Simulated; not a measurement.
**CCSD(T)/6-31G(d) (spherical functions) run of [SiH3O4]− (SMILES [O-][Si](O)(O)O)**

Aim: the energy change on altering one bond length of [SiH3O4]− at CCSD(T)/6-31G* (spherical functions), from 2 runs. 

The calculation is run with an electronic-structure code.

13 further runs of the same task are left out: 10 that didn't finish, 3 set aside as unsound or not needed. Runs told in other sessions of the task aren't counted.

**1. The system as given**

The species is [SiH3O4]− (8 atoms), meant as a singlet with charge -1. As SMILES, `[O-][Si](O)(O)O`. The shape is that of a PBE0-D4/def2-TZVPD optimisation. This is one conformer, not always the lowest.

Bond lengths: O1–Si2 1.558 Å, Si2–O3 1.684 Å, Si2–O4 1.684 Å, Si2–O5 1.684 Å, O3–H6 0.959 Å, O4–H7 0.959 Å, O5–H8 0.959 Å. Angles: O1–Si2–O3 115.2°, O1–Si2–O4 115.2°, O1–Si2–O5 115.2°, O3–Si2–O4 103.2°, O3–Si2–O5 103.2°, O4–Si2–O5 103.2°, Si2–O3–H6 107.0°, Si2–O4–H7 107.0°, Si2–O5–H8 107.0°.

**2. The energy at CCSD(T)/6-31G(d) (spherical functions)**

Contents of input.yaml:

```yaml
crystal:
  periodic: [false, false, false]
  atoms:
    - {symbol: O, position_ang: [-1.413500, 0.197800, 0.825000]}
    - {symbol: Si, position_ang: [-0.078000, 0.010900, 0.045600]}
    - {symbol: O, position_ang: [1.319300, 0.127500, 0.978800]}
    - {symbol: O, position_ang: [0.191900, 1.122100, -1.191000]}
    - {symbol: O, position_ang: [0.099000, -1.475100, -0.727300]}
    - {symbol: H, position_ang: [1.074100, 0.563800, 1.796600]}
    - {symbol: H, position_ang: [-0.653700, 1.525800, -1.393900]}
    - {symbol: H, position_ang: [-0.539100, -2.072800, -0.333900]}
basis:
  gaussian: {orbitals: 6-31G_st_-spherical.json}
total_charge: -1
correlation: {method: ccsd_t, frozen_orbitals: {H: 0, O: 1, Si: 5}}
accuracy: high
scf: {omitted_lower_state_checks: [cluster_reference, increment]}
```

The basis set 6-31G* is read from a file made from the Basis Set Exchange's data (not shown).

Run with:

```bash
$ dft run input.yaml --threads 1 --pin off --max-ram 2610MiB --events-out events.jsonl --progress --plain --runs-dir runs
```

Log:

```text
Warning: RAYON_NUM_THREADS=1 ignored (pool sized by the plan → 1); use --threads N
Functional definition: HF
  name "HF"
  exchange = exact_x
  correlation = 0
these checks for a lower state are left out or cut short: cluster_reference, increment
1756 factors; integrals over basis functions are off by at most 3.6e-9 eV
mean field evaluation 1: about -16058.5822 eV, gradient 4.5e1 eV
mean field evaluation 2: about -16058.6901 eV, gradient 4.5e1 eV
mean field evaluation 4: about -16062.6511 eV, gradient 3.8e0 eV
mean field evaluation 8: about -16062.6973 eV, gradient 7.6e-2 eV
mean field evaluation 16: about -16062.6973 eV, gradient 2.6e-8 eV
mean field -16062.69731678 eV, -590.2932387044 hartree, gradient 2.6e-8 eV, S^2 0.000000; 0 other end points of the search recorded, 0 dependent functions left out
9 core orbitals not correlated: weight in the atoms' cores, before any rotation towards them, 1.000 or more for the frozen orbitals, at most 0.000 for the correlated occupied ones
reference -16062.69731678 eV, -590.2932387044 hartree; 16, 16 occupied and 55, 55 virtual orbitals, 1756 factors
second order -21.84534339 eV of doubles, -0.00000000 eV of singles
cycle   1  -21.72125448 eV  change    1.2e-1 eV  update   1.1e-1
cycle   2  -22.16268910 eV  change   -4.4e-1 eV  update   3.0e-2
cycle   3  -22.29984863 eV  change   -1.4e-1 eV  update   1.6e-2
cycle   4  -22.29731859 eV  change    2.5e-3 eV  update   3.2e-3
cycle   5  -22.29412908 eV  change    3.2e-3 eV  update   1.4e-3
cycle   6  -22.29465447 eV  change   -5.3e-4 eV  update   4.3e-4
cycle   7  -22.29445440 eV  change    2.0e-4 eV  update   1.5e-4
cycle   8  -22.29432025 eV  change    1.3e-4 eV  update   4.5e-5
cycle   9  -22.29432884 eV  change   -8.6e-6 eV  update   1.6e-5
cycle  10  -22.29433954 eV  change   -1.1e-5 eV  update   5.1e-6
cycle  11  -22.29433739 eV  change    2.2e-6 eV  update   1.7e-6
cycle  12  -22.29433982 eV  change   -2.4e-6 eV  update   5.8e-7
cycle  13  -22.29434012 eV  change   -3.1e-7 eV  update   2.1e-7
cycle  14  -22.29434045 eV  change   -3.2e-7 eV  update   9.9e-8
cycle  15  -22.29434046 eV  change   -1.3e-8 eV  update   4.8e-8
cycle  16  -22.29434045 eV  change    4.5e-9 eV  update   2.8e-8
cycle  17  -22.29434077 eV  change   -3.2e-7 eV  update   1.2e-7
cycle  18  -22.29434075 eV  change    1.9e-8 eV  update   2.7e-8
cycle  19  -22.29434076 eV  change   -8.4e-9 eV  update   7.7e-9
cycle  20  -22.29434076 eV  change   4.9e-10 eV  update   3.1e-9
perturbative correction -0.40437937 eV, -0.0148606677 hartree
Total energy: -16085.39603691 eV, -591.1274012834 hartree
Checks for a lower state left out: cluster_reference, increment
```

It took 19 s on 1 thread of Arm Neoverse V2, shared host; peak memory 0.43 GiB.

**3. The distorted shape at the same level**

Contents of input.yaml:

```yaml
crystal:
  periodic: [false, false, false]
  atoms:
    - {symbol: O, position_ang: [-1.623130, 0.180307, 0.684997]}
    - {symbol: Si, position_ang: [-0.287630, -0.006593, -0.094403]}
    - {symbol: O, position_ang: [1.319300, 0.127500, 0.978800]}
    - {symbol: O, position_ang: [-0.017730, 1.104607, -1.331003]}
    - {symbol: O, position_ang: [-0.110630, -1.492593, -0.867303]}
    - {symbol: H, position_ang: [1.074100, 0.563800, 1.796600]}
    - {symbol: H, position_ang: [-0.863330, 1.508307, -1.533903]}
    - {symbol: H, position_ang: [-0.748730, -2.090293, -0.473903]}
basis:
  gaussian: {orbitals: 6-31G_st_-spherical.json}
total_charge: -1
correlation: {method: ccsd_t, frozen_orbitals: {H: 0, O: 1, Si: 5}}
accuracy: high
scf: {omitted_lower_state_checks: [cluster_reference, increment]}
```

The basis set 6-31G* is read from a file made from the Basis Set Exchange's data (not shown).

Run with:

```bash
$ dft run input.yaml --threads 1 --pin off --max-ram 2610MiB --events-out events.jsonl --progress --plain --runs-dir runs
```

Log:

```text
Warning: RAYON_NUM_THREADS=1 ignored (pool sized by the plan → 1); use --threads N
[... 4 set-up lines as earlier in the session ...]
these checks for a lower state are left out or cut short: cluster_reference, increment
1747 factors; integrals over basis functions are off by at most 3.4e-9 eV
mean field evaluation 1: about -16057.9044 eV, gradient 4.5e1 eV
mean field evaluation 2: about -16058.0080 eV, gradient 4.5e1 eV
mean field evaluation 4: about -16062.0304 eV, gradient 3.8e0 eV
mean field evaluation 8: about -16062.0771 eV, gradient 8.9e-2 eV
mean field evaluation 16: about -16062.0771 eV, gradient 2.9e-8 eV
mean field -16062.07713549 eV, -590.2704474622 hartree, gradient 2.9e-8 eV, S^2 0.000000; 0 other end points of the search recorded, 0 dependent functions left out
9 core orbitals not correlated: weight in the atoms' cores, before any rotation towards them, 1.000 or more for the frozen orbitals, at most 0.000 for the correlated occupied ones
reference -16062.07713549 eV, -590.2704474622 hartree; 16, 16 occupied and 55, 55 virtual orbitals, 1747 factors
second order -22.02300460 eV of doubles, -0.00000000 eV of singles
cycle   1  -21.83858388 eV  change    1.8e-1 eV  update   1.1e-1
cycle   2  -22.30451238 eV  change   -4.7e-1 eV  update   3.2e-2
cycle   3  -22.45286048 eV  change   -1.5e-1 eV  update   1.7e-2
cycle   4  -22.44986003 eV  change    3.0e-3 eV  update   3.5e-3
cycle   5  -22.44622115 eV  change    3.6e-3 eV  update   1.5e-3
cycle   6  -22.44684504 eV  change   -6.2e-4 eV  update   4.7e-4
cycle   7  -22.44661550 eV  change    2.3e-4 eV  update   1.5e-4
cycle   8  -22.44646604 eV  change    1.5e-4 eV  update   4.9e-5
cycle   9  -22.44647606 eV  change   -1.0e-5 eV  update   1.7e-5
cycle  10  -22.44648838 eV  change   -1.2e-5 eV  update   6.3e-6
cycle  11  -22.44648471 eV  change    3.7e-6 eV  update   2.4e-6
cycle  12  -22.44648804 eV  change   -3.3e-6 eV  update   9.1e-7
cycle  13  -22.44648856 eV  change   -5.2e-7 eV  update   3.5e-7
cycle  14  -22.44648894 eV  change   -3.8e-7 eV  update   1.6e-7
cycle  15  -22.44648901 eV  change   -6.9e-8 eV  update   6.9e-8
cycle  16  -22.44648902 eV  change   -8.5e-9 eV  update   3.6e-8
cycle  17  -22.44648910 eV  change   -8.0e-8 eV  update   1.3e-7
cycle  18  -22.44648911 eV  change   -8.5e-9 eV  update   2.7e-8
cycle  19  -22.44648910 eV  change    1.3e-8 eV  update   8.3e-9
cycle  20  -22.44648910 eV  change    1.1e-9 eV  update   3.1e-9
perturbative correction -0.42557699 eV, -0.0156396658 hartree
Total energy: -16084.94920157 eV, -591.1109803875 hartree
Checks for a lower state left out: cluster_reference, increment
```

Wall time 18 s (1 thread of Arm Neoverse V2, shared host); peak memory 0.43 GiB.

**4. Results**

At CCSD(T)/6-31G* (spherical functions), 9 core orbitals frozen:

```
                                                          quantity          value
                                         first shape: total energy  -591.12740 Eh
          first shape: correlation energy (9 core orbitals frozen)     -834.2 mEh
                                       first shape: (T) correction     -14.86 mEh
                                        first shape: T1 diagnostic          0.013
                                     distorted shape: total energy  -591.11098 Eh
      distorted shape: correlation energy (9 core orbitals frozen)     -840.5 mEh
                                   distorted shape: (T) correction     -15.64 mEh
                                    distorted shape: T1 diagnostic          0.013
energy change with the Si2–O3 bond stretched from 1.684 to 1.937 Å       0.447 eV
```

In words: With the Si2–O3 bond stretched from 1.684 to 1.937 Å the energy rises by 0.45 eV (10.3 kcal/mol). The first shape isn't relaxed at this level, so the change isn't measured from a minimum. The triples (first shape) make up 1.8 % of the correlation energy. The triples (distorted shape) make up 1.9 % of the correlation energy.
